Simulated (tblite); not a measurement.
# IPEA1-xTB run of GaBH4O (SMILES B[O][GaH2])

Aim: the vertical ionisation energy of GaBH4O at IPEA1-xTB, from 2 runs. The job is set up through a Python script.

Program for the calculation: tblite 0.8.0.

**1. The system as given**

The species is GaBH4O (7 atoms), meant as a singlet with charge 0. As SMILES, `B[O][GaH2]`. Geometry: a GFN2-xTB relaxation, a rough one for these elements and not checked as a minimum. This is one conformer, not always the lowest.

Bond lengths: B1–O2 1.335 Å, O2–Ga3 1.721 Å, B1–H4 1.179 Å, B1–H5 1.179 Å, Ga3–H6 1.545 Å, Ga3–H7 1.545 Å. Angles: B1–O2–Ga3 178.8°, O2–B1–H4 119.5°, O2–B1–H5 119.7°, O2–Ga3–H6 115.9°, O2–Ga3–H7 115.9°, H4–B1–H5 120.7°, H6–Ga3–H7 128.2°.

**2. Energy and forces at IPEA1-xTB**

Input file job.py:

```python
import json
import numpy as np
from tblite.interface import Calculator

symbols = ["B", "O", "Ga", "H", "H", "H", "H"]
numbers = np.array([5, 8, 31, 1, 1, 1, 1])
positions = np.array([  # bohr
    [-2.221562, 0.100590, -1.837267],
    [-0.263201, 0.042254, -0.248178],
    [2.232900, -0.082335, 1.832826],
    [-3.652727, -1.605776, -1.879748],
    [-2.499900, 1.854332, -3.182677],
    [1.763152, 1.101994, 4.459432],
    [4.641319, -1.411058, 0.855611],
])

calc = Calculator("IPEA1-xTB", numbers, positions, charge=0, uhf=0)
calc.set("accuracy", 0.1)
calc.add("spin-polarization", 1.0)
wfn = calc.singlepoint()

print(f"E(total): {wfn.get('energy'):.8f} Eh")
eps = np.atleast_2d(wfn.get("orbital-energies")) * 27.211386
occ = np.atleast_2d(wfn.get("orbital-occupations"))
filled = occ.sum(axis=0) if eps.shape[0] == 1 else occ[0]
homo = np.nonzero(filled > 0.5)[0].max()
print("  MO   occupation   energy/eV")
for i in range(max(0, homo - 4), min(eps.shape[1], homo + 5)):
    print(f"{i + 1:4d} {filled[i]:10.4f} {eps[0, i]:12.4f}")
mu = wfn.get("dipole") * 2.541746
print(f"dipole: {np.linalg.norm(mu):.4f} D, components " + " ".join(f"{c:.4f}" for c in mu))
q = wfn.get("charges")
g = wfn.get("gradient")
print("atom     charge      dE/dx        dE/dy        dE/dz   (Eh/bohr)")
for i, s in enumerate(symbols):
    print(f"{s:<2}{i + 1:<3} {q[i]:9.4f} {g[i, 0]:12.7f} {g[i, 1]:12.7f} {g[i, 2]:12.7f}")
print(f"gradient norm {np.linalg.norm(g):.6f} Eh/bohr")
out = {k: np.asarray(wfn.get(k)).tolist() for k in ("energy", "gradient", "charges", "dipole", "orbital-energies", "orbital-occupations")}
out.update(symbols=symbols, positions=(positions * 0.529177210903).tolist())
json.dump(out, open("results.json", "w"))
```

Launch:

```
$ python job.py
```

What it wrote:

```text
------------------------------------------------------------
  cycle        total energy    energy error   density error
------------------------------------------------------------
      1     -9.942684628115  -1.0052136E+01   3.3440984E-01
      2     -10.05246640175  -1.0978177E-01   2.1370696E-01
      3     -10.05655684936  -4.0904476E-03   1.1685926E-01
      4     -10.10255918136  -4.6002332E-02   1.7267983E-02
      5     -10.10423534388  -1.6761625E-03   5.5903708E-03
      6     -10.10436085229  -1.2550841E-04   2.8443773E-03
      7     -10.10438681820  -2.5965913E-05   4.5224553E-04
      8     -10.10438790297  -1.0847621E-06   2.0253963E-04
      9     -10.10438817925  -2.7628268E-07   9.4934493E-06
     10     -10.10438817984  -5.9376148E-10   4.6506228E-06
     11     -10.10438817997  -1.2987655E-10   1.2238762E-07
------------------------------------------------------------

 total:                                   0.009 sec
E(total): -10.10438818 Eh
  MO   occupation   energy/eV
   4     1.0000     -17.0376
   5     1.0000     -16.5737
   6     1.0000     -15.8053
   7     1.0000     -13.9554
   8     1.0000     -12.9906
   9     0.0000      -6.9296
  10     0.0000      -6.1513
  11     0.0000      -6.0254
  12     0.0000      -5.8412
dipole: 2.2994 D, components 1.7753 -0.0593 1.4601
atom     charge      dE/dx        dE/dy        dE/dz   (Eh/bohr)
B 1      0.0235   -0.0214706    0.0001392   -0.0169445
O 2     -0.2474    0.0277567   -0.0007143    0.0223887
Ga3      0.2550   -0.0254583    0.0020162   -0.0217322
H 4     -0.0090    0.0095752    0.0120330   -0.0005156
H 5     -0.0091    0.0008952   -0.0121811    0.0088803
H 6     -0.0065    0.0016498    0.0019516    0.0073806
H 7     -0.0065    0.0070520   -0.0032446    0.0005428
gradient norm 0.061083 Eh/bohr
```

It took 0.21 s on 1 thread of Intel Xeon at 2.70GHz, shared host.

**3. The doublet cation, same level**

Input file start.xyz:

```xyz
7

B     -1.175600     0.053230    -0.972240
O     -0.139280     0.022360    -0.131330
Ga     1.181600    -0.043570     0.969890
H     -1.932940    -0.849740    -0.994720
H     -1.322890     0.981270    -1.684200
H      0.933020     0.583150     2.359830
H      2.456080    -0.746700     0.452770
```

Input file calc.py:

```python
import json
import numpy as np
from tblite.interface import Calculator
from tblite.interface import symbols_to_numbers

symbols = list(map(str, np.loadtxt("start.xyz", skiprows=2, usecols=0, dtype=str, ndmin=1)))
numbers = np.array(symbols_to_numbers(symbols))
positions = np.loadtxt("start.xyz", skiprows=2, usecols=(1, 2, 3), ndmin=2) / 0.52917721

calculator = Calculator("IPEA1-xTB", numbers, positions, charge=1, uhf=1)
calculator.set("verbosity", 0)
calculator.set("accuracy", 0.1)
calculator.add("spin-polarization", 1.0)
res = calculator.singlepoint()

print(f"Energy: {res.get('energy'):.8f} Eh")
eps = np.atleast_2d(res.get("orbital-energies")) * 27.211386
occ = np.atleast_2d(res.get("orbital-occupations"))
filled = occ.sum(axis=0) if eps.shape[0] == 1 else occ[0]
homo = np.nonzero(filled > 0.5)[0].max()
print("  MO   occupation   energy/eV")
for i in range(max(0, homo - 4), min(eps.shape[1], homo + 5)):
    print(f"{i + 1:4d} {filled[i]:10.4f} {eps[0, i]:12.4f}")
mu = res.get("dipole") * 2.541746
print(f"Dipole moment: {np.linalg.norm(mu):.4f} D, components " + " ".join(f"{c:.4f}" for c in mu))
q = res.get("charges")
g = res.get("gradient")
print("atom     charge      dE/dx        dE/dy        dE/dz   (Eh/bohr)")
for i, s in enumerate(symbols):
    print(f"{s:<2}{i + 1:<3} {q[i]:9.4f} {g[i, 0]:12.7f} {g[i, 1]:12.7f} {g[i, 2]:12.7f}")
print(f"gradient norm {np.linalg.norm(g):.6f} Eh/bohr")
out = {k: np.asarray(res.get(k)).tolist() for k in ("energy", "gradient", "charges", "dipole", "orbital-energies", "orbital-occupations")}
out.update(symbols=symbols, positions=(positions * 0.529177210903).tolist())
json.dump(out, open("results.json", "w"))
```

Launch:

```
$ python calc.py
```

What it wrote:

```text
Energy: -9.53353785 Eh
  MO   occupation   energy/eV
   4     1.0000     -22.5796
   5     1.0000     -22.0636
   6     1.0000     -20.8347
   7     1.0000     -18.4675
   8     1.0000     -18.2269
   9     0.0000     -12.2035
  10     0.0000     -11.4837
  11     0.0000     -11.3588
  12     0.0000     -10.4145
Dipole moment: 0.3869 D, components 0.3082 0.0071 0.2337
atom     charge      dE/dx        dE/dy        dE/dz   (Eh/bohr)
B 1      0.1390   -0.0716483    0.0018561   -0.0578244
O 2     -0.1368    0.0846272   -0.0030479    0.0693122
Ga3      0.4352   -0.0422123    0.0026443   -0.0358452
H 4      0.1792    0.0144052    0.0139762    0.0056301
H 5      0.1794    0.0078428   -0.0144723    0.0123061
H 6      0.1017    0.0028027   -0.0017962    0.0039429
H 7      0.1023    0.0041828    0.0008398    0.0024784
gradient norm 0.156325 Eh/bohr
```

Wall time 0.2 s (1 thread of Intel Xeon at 2.70GHz, shared host).

**4. What came out**

Level: IPEA1-xTB.

| quantity | value |
| --- | --- |
| singlet GaBH4O: total energy | -10.10439 Eh |
| singlet GaBH4O: dipole moment | 2.30 D |
| singlet GaBH4O: HOMO energy | -12.99 eV |
| singlet GaBH4O: LUMO energy | -6.93 eV |
| singlet GaBH4O: HOMO–LUMO gap | 6.06 eV |
| singlet GaBH4O: largest force on an atom | 1.834 eV/Å |
| doublet cation: total energy | -9.53354 Eh |
| doublet cation: HOMO energy (α spin) | -18.23 eV |
| doublet cation: LUMO energy (α spin) | -12.20 eV |
| doublet cation: largest force on an atom | 5.627 eV/Å |
| vertical ionisation energy (to the doublet cation) | 15.534 eV |

Removing an electron at fixed nuclei costs 15.53 eV (358 kcal/mol). The largest force (singlet GaBH4O) is 1.83 eV/Å: the shape isn't a stationary point for this species at this level. No empirical shift is applied, and without it xTB methods put this difference several eV too high. Mulliken charges (doublet cation) run from -0.14 on O2 to +0.44 on Ga3.
